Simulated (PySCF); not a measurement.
# TiBr₂: ligand-field states, part 2 of 2

PySCF 2.14.0. Atoms count from 0. The steps go on from the part before.

## (6) Ligand-field states: state-averaged CASSCF (bond angle at 135°)

The job: settings as JSON, then the geometry in Å.

```
{"job": {"kind": "lf", "basis": {"metal": "x2c-TZVPall", "ligand": "x2c-SVPall"}, "nevpt": true, "reuse": true}, "charge": 0, "metal": "Ti", "open_shell": "d2"}
Ti     0.000000     0.000000     0.000000
Br     0.949055     0.000000     2.291221
Br     0.949055     0.000000    -2.291221
```

Level: state-averaged CASSCF of the metal d shell, SC-NEVPT2 on the averaged canonical orbitals, state-interaction spin-orbit coupling.

The log of the run:

```text
basis functions 112, electrons 92, active (2e, 5o)
start from the orbitals of the previous structure
stage 1: DIIS on the effective Fock matrix, level shift 0.30
cycle   1  E = -6060.0811577721  dE = -6.060e+03  max|g| = 1.453e+00
cycle   2  E = -6060.7924636051  dE = -7.113e-01  max|g| = 3.413e-01
cycle   3  E = -6060.8611021523  dE = -6.864e-02  max|g| = 1.333e-01
cycle   4  E = -6060.8717201339  dE = -1.062e-02  max|g| = 5.680e-02
cycle   5  E = -6060.8760081566  dE = -4.288e-03  max|g| = 2.748e-02
cycle   6  E = -6060.8771538173  dE = -1.146e-03  max|g| = 1.558e-02
cycle   7  E = -6060.8775004187  dE = -3.466e-04  max|g| = 9.494e-03
cycle   8  E = -6060.8776388815  dE = -1.385e-04  max|g| = 6.908e-03
cycle   9  E = -6060.8776988485  dE = -5.997e-05  max|g| = 5.014e-03
cycle  10  E = -6060.8777207697  dE = -2.192e-05  max|g| = 3.244e-03
...
cycle  34  E = -6060.8777383924  dE = -2.757e-09  max|g| = 2.458e-04
cycle  35  E = -6060.8777383932  dE = -8.076e-10  max|g| = 2.570e-04
cycle  36  E = -6060.8777383994  dE = -6.248e-09  max|g| = 2.289e-04
cycle  37  E = -6060.8777384082  dE = -8.711e-09  max|g| = 2.472e-04
cycle  38  E = -6060.8777384154  dE = -7.239e-09  max|g| = 2.400e-04
cycle  39  E = -6060.8777384303  dE = -1.493e-08  max|g| = 1.549e-04
cycle  40  E = -6060.8777384340  dE = -3.672e-09  max|g| = 1.682e-04
stage 2: quasi-Newton rotations from the point of smallest gradient
cycle  42  E = -6060.8777384610  dE = -3.065e-08  max|g| = 3.656e-05
cycle  43  E = -6060.8777384656  dE = -4.651e-09  max|g| = 2.928e-05
cycle  44  E = -6060.8777384664  dE = -7.822e-10  max|g| = 4.262e-06
converged average energy = -6060.8777384664

 mult deg   label        CASSCF/cm-1   NEVPT2/cm-1
   3   1   3B2                 0.0           0.0
   3   1   3A1                50.5          34.4
   3   2   3F                390.7        2422.5
   3   1   3B2              1780.2        3270.0
   3   1   3B1              2444.5        3820.0
   3   1   3A2              2332.1        3850.7
   1   1   1A1              7770.1        6982.7
   1   1   1B1             10239.5       10236.0
   1   1   1A2             10477.6       10522.1
   1   1   1A1             12467.1       10550.6
   1   1   1B2             12490.2       10595.0
   1   2   1G              11305.4       10825.1
   3   1   3B2             11779.1       11784.1
   3   1   3A2             13693.7       12208.2
   3   1   3B1             15519.3       14072.9
   1   1   1A2             16130.6       15884.4
   1   1   1B1             16224.7       16092.3
   1   1   1A2             18004.7       16786.9
   1   1   1A1             18266.0       17055.9
   1   1   1B1             19850.6       18549.9
   1   1   1A1             20352.7       19450.5
   1   1   1B2             19427.3       19476.1
   1   1   1A1             39827.9       33668.9

spin-orbit levels / cm-1
      0.00  x1  3B2 0.58 3A1 0.42
      1.50  x1  3B2 0.57 3A1 0.43
     97.71  x1  3B2 1.00
    132.35  x1  3A1 1.00
    236.77  x1  3A1 0.57 3B2 0.43
    237.14  x1  3A1 0.58 3B2 0.42
   2345.45  x1  3F 1.00
   2346.64  x1  3F 1.00
   2529.42  x1  3F 1.00
   2531.20  x1  3F 1.00
   2707.56  x1  3F 1.00
   2707.76  x1  3F 1.00
   3322.74  x1  3B2 0.92 3A2 0.04 3B1 0.03
   3352.38  x1  3B2 0.96 3A2 0.04
   3360.76  x1  3B2 0.97
   3877.59  x1  3B1 0.61 3A2 0.39
   3915.95  x1  3B1 0.67 3A2 0.26 3B2 0.07
   3940.44  x1  3B1 0.97
   3979.23  x1  3A2 0.96 3B2 0.04
   4009.01  x1  3A2 0.61 3B1 0.39
   4011.86  x1  3A2 0.69 3B1 0.30
   7097.58  x1  1A1 1.00
  10331.72  x1  1B1 0.99
  10616.18  x1  1A2 0.99
  10652.07  x1  1A1 1.00
  10696.04  x1  1B2 1.00
  10930.27  x1  1G 1.00
  10933.02  x1  1G 1.00
  11883.81  x1  3B2 0.99
  11892.02  x1  3B2 0.98
```

Run time: 6.1 s. Hardware: 1 thread of Arm Neoverse V2, shared host; peak memory 0.27 GiB.

Warnings kept with the result: spin Hamiltonian not valid, low-lying orbital states.

Key values:

| quantity | value |
| --- | --- |
| spin-orbit constant ζ | 107 cm⁻¹ |

Powder susceptibility:

| T (K) | χT (cm³ K/mol) | μ(eff) |
| --- | --- | --- |
| 2 | 0.012 | 0.31 |
| 20 | 0.122 | 0.99 |
| 100 | 0.596 | 2.18 |
| 300 | 1.153 | 3.04 |

## (7) Ligand-field states: state-averaged CASSCF (bond angle at 120°)

The job: settings as JSON, then the geometry in Å.

```
{"job": {"kind": "lf", "basis": {"metal": "x2c-TZVPall", "ligand": "x2c-SVPall"}, "nevpt": true, "reuse": true}, "charge": 0, "metal": "Ti", "open_shell": "d2"}
Ti     0.000000     0.000000     0.000000
Br     1.240000     0.000000     2.147743
Br     1.240000     0.000000    -2.147743
```

Method: state-averaged CASSCF of the metal d shell, SC-NEVPT2 on the averaged canonical orbitals, state-interaction spin-orbit coupling.

The log of the run:

```text
basis functions 112, electrons 92, active (2e, 5o)
start from the orbitals of the previous structure
stage 1: DIIS on the effective Fock matrix, level shift 0.30
cycle   1  E = -6060.1194258932  dE = -6.060e+03  max|g| = 1.686e+00
cycle   2  E = -6060.7870126141  dE = -6.676e-01  max|g| = 3.337e-01
cycle   3  E = -6060.8538804108  dE = -6.687e-02  max|g| = 1.339e-01
cycle   4  E = -6060.8643074113  dE = -1.043e-02  max|g| = 5.688e-02
cycle   5  E = -6060.8687798507  dE = -4.472e-03  max|g| = 3.598e-02
cycle   6  E = -6060.8701488668  dE = -1.369e-03  max|g| = 2.161e-02
cycle   7  E = -6060.8705162163  dE = -3.673e-04  max|g| = 1.298e-02
cycle   8  E = -6060.8706647407  dE = -1.485e-04  max|g| = 7.168e-03
cycle   9  E = -6060.8707318305  dE = -6.709e-05  max|g| = 5.022e-03
cycle  10  E = -6060.8707581173  dE = -2.629e-05  max|g| = 3.360e-03
...
cycle  34  E = -6060.8707780305  dE =  1.584e-09  max|g| = 6.048e-04
cycle  35  E = -6060.8707780310  dE = -5.793e-10  max|g| = 6.155e-04
cycle  36  E = -6060.8707781234  dE = -9.238e-08  max|g| = 4.652e-04
cycle  37  E = -6060.8707781538  dE = -3.038e-08  max|g| = 4.187e-04
cycle  38  E = -6060.8707781879  dE = -3.413e-08  max|g| = 4.011e-04
cycle  39  E = -6060.8707782302  dE = -4.224e-08  max|g| = 3.718e-04
cycle  40  E = -6060.8707782650  dE = -3.484e-08  max|g| = 2.582e-04
stage 2: quasi-Newton rotations from the point of smallest gradient
cycle  42  E = -6060.8707783093  dE = -4.432e-08  max|g| = 6.782e-05
cycle  43  E = -6060.8707783144  dE = -5.121e-09  max|g| = 2.194e-05
cycle  44  E = -6060.8707783148  dE = -3.893e-10  max|g| = 4.524e-06
converged average energy = -6060.8707783148

 mult deg   label        CASSCF/cm-1   NEVPT2/cm-1
   3   1   3B2                 0.0           0.0
   3   1   3A1               108.1          92.0
   3   1   3B1               427.7        2080.2
   3   1   3A2               429.4        2107.5
   3   1   3B2              2233.8        3427.4
   3   1   3B1              2943.1        3988.2
   3   1   3A2              2746.5        4005.3
   1   1   1A1              7974.9        7011.2
   1   1   1B1             10331.4        9992.2
   1   1   1A1             11572.8       10380.1
   1   1   1B2             11592.1       10461.6
   1   1   1A2             10752.0       10475.6
   1   1   1A1             12758.9       11145.6
   1   1   1B2             12799.0       11210.3
   3   1   3B2             11979.3       11598.6
   3   1   3A2             13386.6       11752.9
   3   1   3B1             16221.0       14665.0
   1   1   1A2             16026.6       15178.1
   1   1   1B1             16407.1       15881.7
   1   1   1A1             17573.2       16292.3
   1   1   1A2             17947.2       16867.2
   1   1   1B2             19435.6       19158.5
   1   1   1B1             20580.7       19244.4
   1   1   1A1             20994.5       19929.1
   1   1   1A1             39920.4       33516.6

spin-orbit levels / cm-1
      0.00  x1  3B2 0.69 3A1 0.31
      2.79  x1  3B2 0.67 3A1 0.32
     77.75  x1  3B2 1.00
    170.09  x1  3A1 1.00
    254.58  x1  3A1 0.67 3B2 0.32
    256.08  x1  3A1 0.69 3B2 0.31
   2020.59  x1  3B1 0.53 3A2 0.47
   2021.46  x1  3B1 0.55 3A2 0.45
   2171.55  x1  3B1 1.00
   2197.13  x1  3A2 1.00
   2340.01  x1  3A2 0.53 3B1 0.47
   2340.97  x1  3A2 0.55 3B1 0.45
   3466.95  x1  3B2 0.93 3A2 0.04
   3493.40  x1  3B2 0.96 3A2 0.04
   3502.75  x1  3B2 0.98
   4005.91  x1  3B1 0.55 3A2 0.45
   4040.88  x1  3B1 0.57 3A2 0.36 3B2 0.07
   4087.21  x1  3B1 0.98
   4113.72  x1  3A2 0.96 3B2 0.04
   4165.46  x1  3A2 0.55 3B1 0.45
   4167.01  x1  3A2 0.60 3B1 0.40
   7106.47  x1  1A1 1.00
  10071.22  x1  1B1 0.99
  10467.37  x1  1A1 1.00
  10548.72  x1  1B2 1.00
  10551.20  x1  1A2 0.99
  11222.86  x1  1A1 0.98
  11284.87  x1  1B2 0.98
  11675.67  x1  3B2 0.95 3A2 0.05
  11680.23  x1  3B2 0.93 3A2 0.06
```

It took 6.2 s on 1 thread of Arm Neoverse V2, shared host; peak memory 0.27 GiB.

From this job:

| quantity | value |
| --- | --- |
| spin-orbit constant ζ | 105 cm⁻¹ |

Powder susceptibility:

| T (K) | χT (cm³ K/mol) | μ(eff) |
| --- | --- | --- |
| 2 | 0.018 | 0.37 |
| 20 | 0.149 | 1.09 |
| 100 | 0.605 | 2.20 |
| 300 | 1.143 | 3.02 |

## (8) Ligand field across the series

From the NEVPT2 states (cm⁻¹; the spread is that of the fitted one-electron ligand-field levels):

| step | setting | ground state | next state | orbital spread | Racah B | ζ | μ(eff), 300 K |
| --- | --- | --- | --- | --- | --- | --- | --- |
| 2 | as given | 3Deltag | 3Phig at 2693 | 4510 | 624 | 111 | 3.06 |
| 3 | bond angle at 170 | 3B2 | 3A1 at 0 | 4535 | 624 | 110 | 3.06 |
| 4 | bond angle at 160 | 3B2 | 3A1 at 1 | 4627 | 625 | 110 | 3.06 |
| 5 | bond angle at 150 | 3B2 | 3A1 at 6 | 4779 | 626 | 109 | 3.05 |
| 6 | bond angle at 135 | 3B2 | 3A1 at 34 | 5104 | 628 | 107 | 3.04 |
| 7 | bond angle at 120 | 3B2 | 3A1 at 92 | 5486 | 632 | 105 | 3.02 |

## (9) Summary of results

The summary covers parts 1 to 2.

| quantity | value |
| --- | --- |
| spin-orbit constant ζ (step 2, state-averaged CASSCF) | 111 cm⁻¹ |
| ground multiplicity, μ(eff) at 300 K (step 2, 2 donors at 2.48 Å) | 3, 3.06 μB |
| ground multiplicity, μ(eff) at 300 K (step 3, 2 donors at 2.48 Å) | 3, 3.06 μB |
| ground multiplicity, μ(eff) at 300 K (step 4, 2 donors at 2.48 Å) | 3, 3.06 μB |
| ground multiplicity, μ(eff) at 300 K (step 5, 2 donors at 2.48 Å) | 3, 3.05 μB |
| ground multiplicity, μ(eff) at 300 K (step 6, 2 donors at 2.48 Å) | 3, 3.04 μB |
| ground multiplicity, μ(eff) at 300 K (step 7, 2 donors at 2.48 Å) | 3, 3.02 μB |

**Reading.** In step 2, χT goes from 0.01 at 2 K to 1.17 cm³ K/mol at 300 K, as higher levels fill or mix in. The spread of the ligand-field levels runs from 4510 cm⁻¹ (as given) to 5486 cm⁻¹ (bond angle at 120); μ(eff) at 300 K: 3.02 to 3.06 μB.
